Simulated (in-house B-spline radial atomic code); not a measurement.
# Md⁸⁰⁺: excited configurations in jj coupling

Aim: the energies of several excited configurations of Md⁸⁰⁺ above a reference configuration, each from its own self-consistent run.

Program: in-house B-spline radial atomic code version 1. Level of theory: Dirac-Hartree-Fock, average of configuration, Fermi nucleus, basis-set limit. These are calculated values, not measurements, unless marked.

### 1 Starting point

```
element       : mendelevium (Z = 101)
charge        : +80
electrons     : 21
configuration : 1s2 2s2 2p6 3s2 3p6 3d-3
Hamiltonian   : Dirac-Coulomb
nucleus       : Fermi, rms radius 5.892 fm
```

In configurations, a minus sign after the shell means j = l − 1/2 and a plus sign j = l + 1/2; the count of electrons follows.

Settings of the run:

```ini
Z = 101
electrons = 21.0
configuration = 1s2 2s2 2p6 3s2 3p6 3d-3
hamiltonian = dirac
method = hf
spin_polarised = False
nucleus = fermi
rms_radius = 5.892056891708521
mass_number = 258
atomic_mass = 258.098433634
speed_of_light = 137.035999084
```

This reference run was done before. Its total energy is -27998.212117 hartree, and its levels are (the highest eight at most):

| orbital | occupation | energy (eV) | <r> (bohr) |
| --- | --- | --- | --- |
| 1s1/2 | 2 | -153651.7 | 0.01181 |
| 2s1/2 | 2 | -35403.2 | 0.04835 |
| 2p1/2 | 2 | -34520.1 | 0.03860 |
| 2p3/2 | 4 | -28257.5 | 0.04982 |
| 3s1/2 | 2 | -13602.3 | 0.1221 |
| 3p1/2 | 2 | -13253.4 | 0.1135 |
| 3p3/2 | 4 | -11580.2 | 0.1312 |
| 3d3/2 | 3 | -11154.6 | 0.1114 |

### 2 Configuration 1s2 2s2 2p6 3s2 3p6 3d-1 3d+1 7d+1

The settings differ from step 1 so:

```diff
@@ -2,3 +2,3 @@
 electrons = 21.0
-configuration = 1s2 2s2 2p6 3s2 3p6 3d-3
+configuration = 1s2 2s2 2p6 3s2 3p6 3d-1 3d+1 7d+1
 hamiltonian = dirac
```

Results of the run (chosen fields of its result record, rounded):

```text
{
  "status": "converged",
  "iterations": 11,
  "energy [hartree]": {"total": -27645.7595726, "kinetic": 37777.3490764, "nuclear": -67786.7777343, "coulomb": 2643.03674138, "exact_exchange": -279.367656083},
  "breit [hartree]": {"gaunt": 49.95936, "retardation": -4.682735, "frequency_dependence": -1.501633},
  "qed [hartree]": {"self_energy": 50.88872, "uehling": -14.89261, "wichmann_kroll": 0.8728919},
  "recoil [hartree]": 0.03713825,
  "total_with_corrections [hartree]": -27565.078443,
  "orbitals [hartree, bohr; first row names the columns]": [
    ["name", "occ", "eps", "<r>"],
    ["1s1/2", 2.0, -5655.5601, 0.011809],
    ["2s1/2", 2.0, -1309.4405, 0.048317],
    ["2p1/2", 2.0, -1276.731, 0.03855],
    ["2p3/2", 4.0, -1047.0725, 0.049781],
    ["3s1/2", 2.0, -505.62317, 0.12171],
    ["3p1/2", 2.0, -492.14292, 0.11312],
    ["3p3/2", 4.0, -431.32675, 0.13061],
    ["3d3/2", 1.0, -416.08775, 0.11084],
    ["3d5/2", 1.0, -403.2111, 0.11678],
    ["7d5/2", 1.0, -70.199417, 0.83487]
  ],
  "sum_r [bohr^k]": {"-1": 671.4762, "1": 2.451087, "2": 0.9812385},
  "energy_minus_base [hartree]": 352.452544,
  "energy_minus_base_with_corrections [hartree]": 351.69953
}
```

It took 0.81 s on 1 thread, shared host.

energy_minus_base is the energy less that of the reference run.

### 3 Configuration 1s2 2s2 2p6 3s2 3p-1 3p+4 3d-1 3d+2 5d+1

The settings differ from step 2 so:

```diff
@@ -2,3 +2,3 @@
 electrons = 21.0
-configuration = 1s2 2s2 2p6 3s2 3p6 3d-1 3d+1 7d+1
+configuration = 1s2 2s2 2p6 3s2 3p-1 3p+4 3d-1 3d+2 5d+1
 hamiltonian = dirac
```

Main fields:

```text
{
  "status": "converged",
  "iterations": 7,
  "energy [hartree]": {"total": -27626.0432344, "kinetic": 37545.1719889, "nuclear": -67555.3506564, "coulomb": 2656.03452875, "exact_exchange": -271.899095626},
  "breit [hartree]": {"gaunt": 49.03437, "retardation": -4.642437, "frequency_dependence": -1.540343},
  "qed [hartree]": {"self_energy": 50.72805, "uehling": -14.83257, "wichmann_kroll": 0.8686357},
  "recoil [hartree]": 0.03750391,
  "total_with_corrections [hartree]": -27546.3900274,
  "orbitals [hartree, bohr; first row names the columns]": [
    ["name", "occ", "eps", "<r>"],
    ["1s1/2", 2.0, -5656.625, 0.011806],
    ["2s1/2", 2.0, -1308.3933, 0.048297],
    ["2p1/2", 2.0, -1275.3788, 0.038568],
    ["2p3/2", 4.0, -1046.1565, 0.049769],
    ["3s1/2", 2.0, -503.87986, 0.12176],
    ["3p1/2", 1.0, -491.07401, 0.11308],
    ["3p3/2", 4.0, -430.15055, 0.13062],
    ["3d3/2", 1.0, -414.06251, 0.11088],
    ["3d5/2", 2.0, -402.47216, 0.1159],
    ["5d5/2", 1.0, -138.04501, 0.4024]
  ],
  "sum_r [bohr^k]": {"-1": 669.1839, "1": 2.020594, "2": 0.3797306},
  "energy_minus_base [hartree]": 372.168882,
  "energy_minus_base_with_corrections [hartree]": 370.387946
}
```

Wall time 0.77 s (1 thread, shared host).

### 4 1s2 2s2 2p6 3s2 3p-1 3p+4 3d-1 3d+2 5s1

The settings differ from step 3 so:

```diff
@@ -2,3 +2,3 @@
 electrons = 21.0
-configuration = 1s2 2s2 2p6 3s2 3p-1 3p+4 3d-1 3d+2 5d+1
+configuration = 1s2 2s2 2p6 3s2 3p-1 3p+4 3d-1 3d+2 5s1
 hamiltonian = dirac
```

Main fields:

```text
{
  "status": "converged",
  "iterations": 7,
  "energy [hartree]": {"total": -27645.7373372, "kinetic": 37604.9083173, "nuclear": -67636.4928993, "coulomb": 2657.97817914, "exact_exchange": -272.130934382},
  "breit [hartree]": {"gaunt": 49.11231, "retardation": -4.644392, "frequency_dependence": -1.536638},
  "qed [hartree]": {"self_energy": 50.87901, "uehling": -14.88005, "wichmann_kroll": 0.8712075},
  "recoil [hartree]": 0.03765463,
  "total_with_corrections [hartree]": -27565.8982359,
  "orbitals [hartree, bohr; first row names the columns]": [
    ["name", "occ", "eps", "<r>"],
    ["1s1/2", 2.0, -5656.3425, 0.011806],
    ["2s1/2", 2.0, -1308.3584, 0.048296],
    ["2p1/2", 2.0, -1275.2897, 0.03857],
    ["2p3/2", 4.0, -1046.072, 0.049771],
    ["3s1/2", 2.0, -503.86291, 0.12174],
    ["3p1/2", 1.0, -491.01912, 0.11307],
    ["3p3/2", 4.0, -430.08259, 0.13061],
    ["3d3/2", 1.0, -414.01606, 0.11088],
    ["3d5/2", 2.0, -402.39557, 0.11594],
    ["5s1/2", 1.0, -157.73838, 0.38436]
  ],
  "sum_r [bohr^k]": {"-1": 669.9884, "1": 2.002547, "2": 0.3616757},
  "energy_minus_base [hartree]": 352.47478,
  "energy_minus_base_with_corrections [hartree]": 350.879737
}
```

Run time: 0.65 s. Hardware: 1 thread, shared host.

### 5 Configuration 1s2 2s2 2p6 3s2 3p-1 3p+4 3d-3 4p-1

The settings differ from step 4 so:

```diff
@@ -2,3 +2,3 @@
 electrons = 21.0
-configuration = 1s2 2s2 2p6 3s2 3p-1 3p+4 3d-1 3d+2 5s1
+configuration = 1s2 2s2 2p6 3s2 3p-1 3p+4 3d-3 4p-1
 hamiltonian = dirac
```

Main fields:

```text
{
  "status": "converged",
  "iterations": 18,
  "energy [hartree]": {"total": -27763.6078428, "kinetic": 37813.7240728, "nuclear": -68014.826006, "coulomb": 2716.48203382, "exact_exchange": -278.987943377},
  "breit [hartree]": {"gaunt": 49.95938, "retardation": -4.683194, "frequency_dependence": -1.507574},
  "qed [hartree]": {"self_energy": 50.73093, "uehling": -14.8527, "wichmann_kroll": 0.8701019},
  "recoil [hartree]": 0.03733288,
  "total_with_corrections [hartree]": -27683.0535721,
  "orbitals [hartree, bohr; first row names the columns]": [
    ["name", "occ", "eps", "<r>"],
    ["1s1/2", 2.0, -5652.4997, 0.011807],
    ["2s1/2", 2.0, -1305.3398, 0.048318],
    ["2p1/2", 2.0, -1272.829, 0.038604],
    ["2p3/2", 4.0, -1042.7101, 0.049779],
    ["3s1/2", 2.0, -501.88831, 0.12189],
    ["3p1/2", 1.0, -454.01336, 0.15618],
    ["3p3/2", 4.0, -427.79041, 0.13086],
    ["3d3/2", 3.0, -412.206, 0.11105],
    ["4p1/2", 1.0, -288.36683, 0.1846]
  ],
  "sum_r [bohr^k]": {"-1": 673.7334, "1": 1.837715, "2": 0.2529779},
  "energy_minus_base [hartree]": 234.604274,
  "energy_minus_base_with_corrections [hartree]": 233.724401
}
```

Wall time 1 s (1 thread, shared host).

### 6 1s2 2s2 2p6 3s2 3p-2 3p+3 3d-3 6s1

The settings differ from step 5 so:

```diff
@@ -2,3 +2,3 @@
 electrons = 21.0
-configuration = 1s2 2s2 2p6 3s2 3p-1 3p+4 3d-3 4p-1
+configuration = 1s2 2s2 2p6 3s2 3p-2 3p+3 3d-3 6s1
 hamiltonian = dirac
```

Main fields:

```text
{
  "status": "converged",
  "iterations": 7,
  "energy [hartree]": {"total": -27678.8781498, "kinetic": 37854.8827966, "nuclear": -67929.1479347, "coulomb": 2676.1517831, "exact_exchange": -280.76479475},
  "breit [hartree]": {"gaunt": 50.11366, "retardation": -4.634048, "frequency_dependence": -1.404762},
  "qed [hartree]": {"self_energy": 50.80197, "uehling": -14.9165, "wichmann_kroll": 0.8740424},
  "recoil [hartree]": 0.03699223,
  "total_with_corrections [hartree]": -27598.0067957,
  "orbitals [hartree, bohr; first row names the columns]": [
    ["name", "occ", "eps", "<r>"],
    ["1s1/2", 2.0, -5654.1067, 0.011808],
    ["2s1/2", 2.0, -1307.3953, 0.048322],
    ["2p1/2", 2.0, -1275.3137, 0.038573],
    ["2p3/2", 4.0, -1044.5927, 0.049821],
    ["3s1/2", 2.0, -503.94389, 0.12182],
    ["3p1/2", 2.0, -491.73361, 0.11317],
    ["3p3/2", 3.0, -429.93996, 0.13075],
    ["3d3/2", 3.0, -414.71348, 0.11102],
    ["6s1/2", 1.0, -106.17369, 0.57122]
  ],
  "sum_r [bohr^k]": {"-1": 672.8864, "1": 2.163213, "2": 0.5541839},
  "energy_minus_base [hartree]": 319.333967,
  "energy_minus_base_with_corrections [hartree]": 318.771178
}
```

It took 0.47 s on 1 thread, shared host.

### 7 Configuration 1s2 2s2 2p6 3s2 3p6 3d-1 3d+2

The settings differ from step 6 so:

```diff
@@ -2,3 +2,3 @@
 electrons = 21.0
-configuration = 1s2 2s2 2p6 3s2 3p-2 3p+3 3d-3 6s1
+configuration = 1s2 2s2 2p6 3s2 3p6 3d-1 3d+2
 hamiltonian = dirac
```

Main fields:

```text
{
  "status": "converged",
  "iterations": 7,
  "energy [hartree]": {"total": -27974.2212126, "kinetic": 38103.3783352, "nuclear": -68571.9442354, "coulomb": 2779.78315013, "exact_exchange": -285.438462454},
  "breit [hartree]": {"gaunt": 50.3262, "retardation": -4.761715, "frequency_dependence": -1.507035},
  "qed [hartree]": {"self_energy": 50.88631, "uehling": -14.88626, "wichmann_kroll": 0.8725222},
  "recoil [hartree]": 0.03718337,
  "total_with_corrections [hartree]": -27893.2540122,
  "orbitals [hartree, bohr; first row names the columns]": [
    ["name", "occ", "eps", "<r>"],
    ["1s1/2", 2.0, -5647.6951, 0.011809],
    ["2s1/2", 2.0, -1301.8845, 0.04834],
    ["2p1/2", 2.0, -1268.9618, 0.038565],
    ["2p3/2", 4.0, -1039.6694, 0.049826],
    ["3s1/2", 2.0, -500.1633, 0.12207],
    ["3p1/2", 2.0, -486.31236, 0.11351],
    ["3p3/2", 4.0, -426.24273, 0.1311],
    ["3d3/2", 1.0, -410.07158, 0.11138],
    ["3d5/2", 2.0, -398.06114, 0.11648]
  ],
  "sum_r [bohr^k]": {"-1": 679.25, "1": 1.736641, "2": 0.2121827},
  "energy_minus_base [hartree]": 23.9909043,
  "energy_minus_base_with_corrections [hartree]": 23.5239612
}
```

Wall time 0.48 s (1 thread, shared host).

Radial density 4πr²n(r) and radial functions P(r) = rR(r):

| r (bohr) | 4πr²n | 3p3/2 | 3d5/2 |
| --- | --- | --- | --- |
| 0.000873 | 32.60 | 0.0137 | 0.0001 |
| 0.00121 | 47.73 | 0.0247 | 0.0002 |
| 0.00169 | 68.41 | 0.0449 | 0.0004 |
| 0.00235 | 93.79 | 0.0801 | 0.0011 |
| 0.00326 | 121.8 | 0.1405 | 0.0028 |
| 0.00454 | 147.7 | 0.2432 | 0.0070 |
| 0.00631 | 163.3 | 0.4088 | 0.0173 |
| 0.00878 | 162.1 | 0.6627 | 0.0418 |
| 0.0122 | 147.9 | 1.0158 | 0.0975 |
| 0.0170 | 140.6 | 1.4418 | 0.2195 |
| 0.0236 | 159.6 | 1.8034 | 0.4625 |
| 0.0328 | 185.0 | 1.8333 | 0.9037 |
| 0.0456 | 163.8 | 1.1675 | 1.5873 |
| 0.0635 | 108.8 | -0.3523 | 2.4135 |
| 0.0883 | 101.7 | -2.1632 | 2.9982 |
| 0.123 | 103.0 | -3.0450 | 2.8289 |
| 0.171 | 46.79 | -2.3114 | 1.8306 |
| 0.237 | 6.675 | -0.9408 | 0.7115 |
| 0.330 | 0.1949 | -0.1692 | 0.1318 |
| 0.459 | 0.0007051 | -0.0104 | 0.0089 |

On the record's full grid the radial density has clear maxima near r = 0.0074, 0.033, 0.10 bohr.

X-ray form factor of the spherical density:

| sinθ/λ (1/Å) | f (electrons) |
| --- | --- |
| 0 | 21.000 |
| 0.1 | 20.984 |
| 0.2 | 20.938 |
| 0.3 | 20.860 |
| 0.4 | 20.752 |
| 0.6 | 20.448 |
| 0.8 | 20.034 |
| 1 | 19.520 |
| 1.4 | 18.244 |
| 1.8 | 16.737 |
| 2.5 | 13.912 |
| 4 | 8.977 |
| 6 | 6.006 |

### 8 Run with 1s2 2s2 2p6 3s2 3p6 3d-2 3d+1

The settings differ from step 7 so:

```diff
@@ -2,3 +2,3 @@
 electrons = 21.0
-configuration = 1s2 2s2 2p6 3s2 3p6 3d-1 3d+2
+configuration = 1s2 2s2 2p6 3s2 3p6 3d-2 3d+1
 hamiltonian = dirac
```

Main fields:

```text
{
  "status": "converged",
  "iterations": 7,
  "energy [hartree]": {"total": -27986.1460738, "kinetic": 38140.1116491, "nuclear": -68626.5301917, "coulomb": 2786.94646894, "exact_exchange": -286.67400019},
  "breit [hartree]": {"gaunt": 50.54577, "retardation": -4.763579, "frequency_dependence": -1.498311},
  "qed [hartree]": {"self_energy": 50.85861, "uehling": -14.88545, "wichmann_kroll": 0.8724781},
  "recoil [hartree]": 0.03716483,
  "total_with_corrections [hartree]": -27904.9793881,
  "orbitals [hartree, bohr; first row names the columns]": [
    ["name", "occ", "eps", "<r>"],
    ["1s1/2", 2.0, -5647.1461, 0.011809],
    ["2s1/2", 2.0, -1301.4653, 0.048345],
    ["2p1/2", 2.0, -1268.7769, 0.038582],
    ["2p3/2", 4.0, -1039.0572, 0.049823],
    ["3s1/2", 2.0, -500.01919, 0.1221],
    ["3p1/2", 2.0, -486.68337, 0.1135],
    ["3p3/2", 4.0, -425.90478, 0.13117],
    ["3d3/2", 2.0, -409.99874, 0.11141],
    ["3d5/2", 1.0, -397.84663, 0.11653]
  ],
  "sum_r [bohr^k]": {"-1": 679.7904, "1": 1.731985, "2": 0.2110682},
  "energy_minus_base [hartree]": 12.0660431,
  "energy_minus_base_with_corrections [hartree]": 11.7985852
}
```

It took 0.46 s on 1 thread, shared host.

### 9 Energies above the reference

| net move | configuration | energy above the reference (eV) | with Breit, QED, recoil (eV) | largest <r> (bohr) |
| --- | --- | --- | --- | --- |
| 3d3/2 → 3d5/2 | 1s2 2s2 2p6 3s2 3p6 3d-2 3d+1 | 328.33 | 321.06 | 0.131 |
| 2×3d3/2 → 2×3d5/2 | 1s2 2s2 2p6 3s2 3p6 3d-1 3d+2 | 652.83 | 640.12 | 0.131 |
| 3p1/2 → 4p1/2 | 1s2 2s2 2p6 3s2 3p-1 3p+4 3d-3 4p-1 | 6383.91 | 6359.96 | 0.185 |
| 3p3/2 → 6s | 1s2 2s2 2p6 3s2 3p-2 3p+3 3d-3 6s1 | 8689.52 | 8674.21 | 0.571 |
| 2×3d3/2 → 3d5/2, 7d5/2 | 1s2 2s2 2p6 3s2 3p6 3d-1 3d+1 7d+1 | 9590.72 | 9570.23 | 0.835 |
| 2×3d3/2, 3p1/2 → 2×3d5/2, 5s | 1s2 2s2 2p6 3s2 3p-1 3p+4 3d-1 3d+2 5s1 | 9591.33 | 9547.92 | 0.384 |
| 2×3d3/2, 3p1/2 → 2×3d5/2, 5d5/2 | 1s2 2s2 2p6 3s2 3p-1 3p+4 3d-1 3d+2 5d+1 | 10127.2 | 10078.8 | 0.402 |

The energies run from 328.33 eV (3d3/2 → 3d5/2) to 10127.2 eV (2×3d3/2, 3p1/2 → 2×3d5/2, 5d5/2). Two partly filled shells share a symmetry and can mix in the average, which may lower the energy, for: 3p1/2 → 4p1/2; 2×3d3/2 → 3d5/2, 7d5/2; 2×3d3/2, 3p1/2 → 2×3d5/2, 5d5/2. These are averages over configurations, without correlation, not spectroscopic levels.
